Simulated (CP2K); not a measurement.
# GFN1-xTB run of BPH3SeSCl (SMILES SP([SeH])BCl)

Aim: the vertical singlet–triplet gap of BPH3SeSCl at GFN1-xTB, from 2 runs. 

Program for the calculation: CP2K 2026.2.

3 further runs of the same task are left out: 3 that didn't finish.

### 1 The system as given

The species is BPH3SeSCl (8 atoms), meant as a singlet with charge 0. SMILES: `SP([SeH])BCl`. Geometry: a rough force-field guess. This is one conformer, not always the lowest.

Bond lengths: S1–P2 2.100 Å, P2–Se3 2.263 Å, P2–B4 1.920 Å, B4–Cl5 1.839 Å, S1–H6 1.389 Å, Se3–H7 1.558 Å, B4–H8 1.210 Å. Angles: S1–P2–Se3 93.0°, S1–P2–B4 95.8°, Se3–P2–B4 91.3°, P2–B4–Cl5 121.7°, P2–S1–H6 96.0°, P2–Se3–H7 92.3°, P2–B4–H8 118.9°, Cl5–B4–H8 118.0°.

### 2 Energy and gradient at GFN1-xTB

The input, molecule.pdb:

```
HETATM    1 S    MOL A   1      -1.068   1.348   0.695  1.00  0.00           S
HETATM    2 P    MOL A   1      -0.269  -0.591   0.593  1.00  0.00           P
HETATM    3 Se   MOL A   1       1.839   0.166   0.267  1.00  0.00          SE
HETATM    4 B    MOL A   1      -0.531  -0.808  -1.297  1.00  0.00           B
HETATM    5 Cl   MOL A   1       0.093  -2.286  -2.195  1.00  0.00          CL
HETATM    6 H    MOL A   1      -0.626   1.619   1.984  1.00  0.00           H
HETATM    7 H    MOL A   1       1.984   0.589   1.759  1.00  0.00           H
HETATM    8 H    MOL A   1      -1.330  -0.096  -1.862  1.00  0.00           H
END
```

The input, calc.inp:

```
&GLOBAL
  PROJECT calc
  RUN_TYPE ENERGY_FORCE
  PRINT_LEVEL MEDIUM
&END

&FORCE_EVAL
  METHOD QS
  &DFT
    CHARGE 0
    MULTIPLICITY 1
    ! Quickstep
    &QS
      METHOD XTB
      EPS_DEFAULT 1.0E-10
      &XTB
        GFN_TYPE 1
        CHECK_ATOMIC_CHARGES F
      &END
    &END
    ! isolated system
    &POISSON
      PERIODIC NONE
      POISSON_SOLVER ANALYTIC
    &END
    ! self-consistent field
    &SCF
      SCF_GUESS ATOMIC
      EPS_SCF 1.0E-07
      MAX_SCF 40
      &OT ON
        MINIMIZER CG
        PRECONDITIONER FULL_SINGLE_INVERSE
      &END
      &OUTER_SCF
        EPS_SCF 1.0E-07
        MAX_SCF 10
      &END
    &END
    &PRINT
      &MOMENTS
        PERIODIC F
        REFERENCE COM
        MAX_MOMENT 1
      &END
      &MO_CUBES
        NLUMO 3
        NHOMO -1
        WRITE_CUBE F
      &END
      &HIRSHFELD OFF
      &END
    &END
  &END
  ! structure
  &SUBSYS
    ! box in angstrom
    &CELL
      ABC [angstrom] 15.3 15.9 16.2
      PERIODIC NONE
    &END
    &TOPOLOGY
      COORD_FILE_NAME molecule.pdb
      COORD_FILE_FORMAT PDB
      CONN_FILE_FORMAT OFF
      &CENTER_COORDINATES
      &END
    &END
  &END
  &PRINT
    &FORCES ON
    &END
  &END
&END
```

Started as:

```bash
OMP_NUM_THREADS=1 cp2k.psmp -i calc.inp > calc.out 2>&1
```

The program printed:

```text
CP2K| version string:                                       CP2K version 2026.2
[...]
 GLOBAL| Method name                                                        CP2K
[...]
 GLOBAL| Run type                                                   ENERGY_FORCE
[...]
                             - Atoms:                                          8
[...]
                             - Spherical basis functions:                     46
[...]
 Number of electrons:                                                         30
[...]
     1 OT CG       0.80E-01    0.0     0.03603611       -16.9495411120 -1.69E+01
[...]
    21 OT CG       0.53E-01    0.0     0.00000007       -16.9794052603 -5.04E-13
  *** SCF run converged in    21 steps ***
[...]
 TB_DIPOLE| Moment [Debye]          0.47720272       1.02891101       1.99398528
 TB_DIPOLE| Derivative [a.u.]       0.00000000       0.00000000       0.00000000
[...]
 ENERGY| Total FORCE_EVAL ( QS ) energy [hartree]            -16.979405260300357
 FORCES| Atomic forces [hartree/bohr]
 FORCES|   Atom     x               y               z               |f|
 FORCES|      1 -9.52046737E-03  6.82205183E-03  2.64381926E-02   2.89163919E-02
 FORCES|      2  1.43846815E-02  1.11892165E-02 -1.09724024E-03   1.82570963E-02
 FORCES|      3  1.32966806E-02 -3.66686785E-03  3.18304353E-02   3.46904057E-02
 FORCES|      4 -3.56492539E-03 -1.88664634E-02 -1.25748558E-02   2.29516695E-02
 FORCES|      5 -9.91336334E-03  2.70980128E-02  1.52015639E-02   3.26138715E-02
 FORCES|      6 -9.33428077E-03 -6.10743654E-03 -2.45296147E-02   2.69468287E-02
 FORCES|      7 -2.35114323E-03 -9.64995418E-03 -3.16221857E-02   3.31453182E-02
 FORCES|      8  7.00281806E-03 -6.81855917E-03 -3.64629521E-03   1.04320505E-02
 FORCES| Sum     6.59194921E-17 -3.42607887E-16 -3.94649591E-17
 FORCES| Total atomic force                                       3.51116827E-16
[...]
```

Run time: 1 s. Hardware: 1 thread of Arm Neoverse N1, shared host; peak memory 0.15 GiB.

### 3 The triplet, same level

molecule.pdb is that of step 2.

The input, job.inp:

```
&GLOBAL
  PROJECT_NAME job
  RUN_TYPE ENERGY_FORCE
  PRINT_LEVEL MEDIUM
&END GLOBAL

&FORCE_EVAL
  METHOD QUICKSTEP
  &DFT
    MULTIPLICITY 3
    SPIN_POLARIZED T
    &QS
      METHOD XTB
      EPS_DEFAULT 1.0E-10
      &XTB
        GFN_TYPE 1
        CHECK_ATOMIC_CHARGES F
      &END XTB
    &END QS
    &POISSON
      PERIODIC NONE
      POISSON_SOLVER ANALYTIC
    &END POISSON
    &SCF
      SCF_GUESS ATOMIC
      EPS_SCF 1.0E-07
      MAX_SCF 30
      &OT
        MINIMIZER DIIS
        PRECONDITIONER FULL_ALL
      &END OT
      &OUTER_SCF
        EPS_SCF 1.0E-07
        MAX_SCF 10
      &END OUTER_SCF
    &END SCF
    &PRINT
      &MOMENTS
        PERIODIC F
        REFERENCE COM
        MAX_MOMENT 1
      &END MOMENTS
      &MO_CUBES
        NLUMO 3
        NHOMO -1
        WRITE_CUBE F
      &END MO_CUBES
      &HIRSHFELD OFF
      &END HIRSHFELD
    &END PRINT
  &END DFT
  &SUBSYS
    &CELL
      ABC 15.3 15.9 16.2
      PERIODIC NONE
    &END CELL
    &TOPOLOGY
      COORD_FILE_NAME molecule.pdb
      COORD_FILE_FORMAT PDB
      CONN_FILE_FORMAT OFF
      &CENTER_COORDINATES
      &END CENTER_COORDINATES
    &END TOPOLOGY
  &END SUBSYS
  &PRINT
    &FORCES ON
    &END FORCES
  &END PRINT
&END FORCE_EVAL
```

Started as:

```bash
OMP_NUM_THREADS=1 cp2k.psmp -i job.inp > job.out 2>&1
```

The program printed:

```text
CP2K| version string:                                       CP2K version 2026.2
[...]
 GLOBAL| Method name                                                        CP2K
[...]
 GLOBAL| Run type                                                   ENERGY_FORCE
[...]
                             - Atoms:                                          8
[...]
                             - Spherical basis functions:                     46
[...]
 Number of electrons:                                                         16
[...]
     1 OT DIIS     0.15E+00    0.0     0.04130166       -16.7559640554 -1.68E+01
[...]
     8 OT DIIS     0.15E+00    0.0     0.00000005       -16.8715222780 -3.90E-11
  *** SCF run converged in     8 steps ***
[...]
 TB_DIPOLE| Moment [Debye]          0.79425489       1.93132813       3.24396118
 TB_DIPOLE| Derivative [a.u.]       0.00000000       0.00000000       0.00000000
[...]
 ENERGY| Total FORCE_EVAL ( QS ) energy [hartree]            -16.871522277972932
 FORCES| Atomic forces [hartree/bohr]
 FORCES|   Atom     x               y               z               |f|
 FORCES|      1 -3.48176127E-03  7.52853752E-04  3.58526934E-02   3.60292253E-02
 FORCES|      2 -9.06608836E-03  9.09309796E-03 -2.84945550E-02   3.12540886E-02
 FORCES|      3  2.52446144E-02 -6.93903139E-04  3.98377467E-02   4.71679777E-02
 FORCES|      4 -2.60310337E-03 -9.55009740E-03 -1.09300669E-02   1.47460798E-02
 FORCES|      5 -7.66409530E-03  1.23819910E-02  1.24628837E-02   1.91670427E-02
 FORCES|      6 -1.02368944E-02 -3.39401213E-03 -2.45613700E-02   2.68248807E-02
 FORCES|      7  2.77587754E-03 -1.86740982E-03 -3.10106836E-02   3.11906270E-02
 FORCES|      8  5.03145072E-03 -6.72252022E-03  6.84335175E-03   1.08323237E-02
 FORCES| Sum     6.07153217E-17  2.35055031E-16  2.24646690E-16
 FORCES| Total atomic force                                       3.30761777E-16
[...]
```

Run time: 1.4 s. Hardware: 1 thread of Arm Neoverse N1, shared host; peak memory 0.15 GiB.

### 4 Results

Level: GFN1-xTB.

| quantity | value |
| --- | --- |
| singlet: total energy | -16.97941 Eh |
| singlet: dipole moment (from atomic charges alone) | 2.29 D |
| singlet: HOMO energy | -10.49 eV |
| singlet: dispersion energy | -12.21 kJ/mol |
| singlet: largest force on an atom | 1.784 eV/Å |
| triplet: total energy | -16.87152 Eh |
| triplet: dipole moment (from atomic charges alone) | 3.86 D |
| triplet: HOMO energy (highest over α and β) | -7.60 eV |
| triplet: dispersion energy | -12.21 kJ/mol |
| triplet: largest force on an atom | 2.425 eV/Å |
| vertical energy of the triplet above the singlet | 2.936 eV |

What this shows: The method runs without spin polarisation, so open shells lack the exchange term that lowers high spin: such gaps come out too high and can have the wrong sign. The largest force (singlet) is 1.78 eV/Å: the shape isn't a stationary point for this species at this level. At this shape the triplet lies 2.94 eV (68 kcal/mol) above the singlet. The dipole (singlet) comes from point charges on the atoms alone, without atomic dipoles, so it is partial. The dipole (triplet) comes from point charges on the atoms alone, without atomic dipoles, so it is partial.
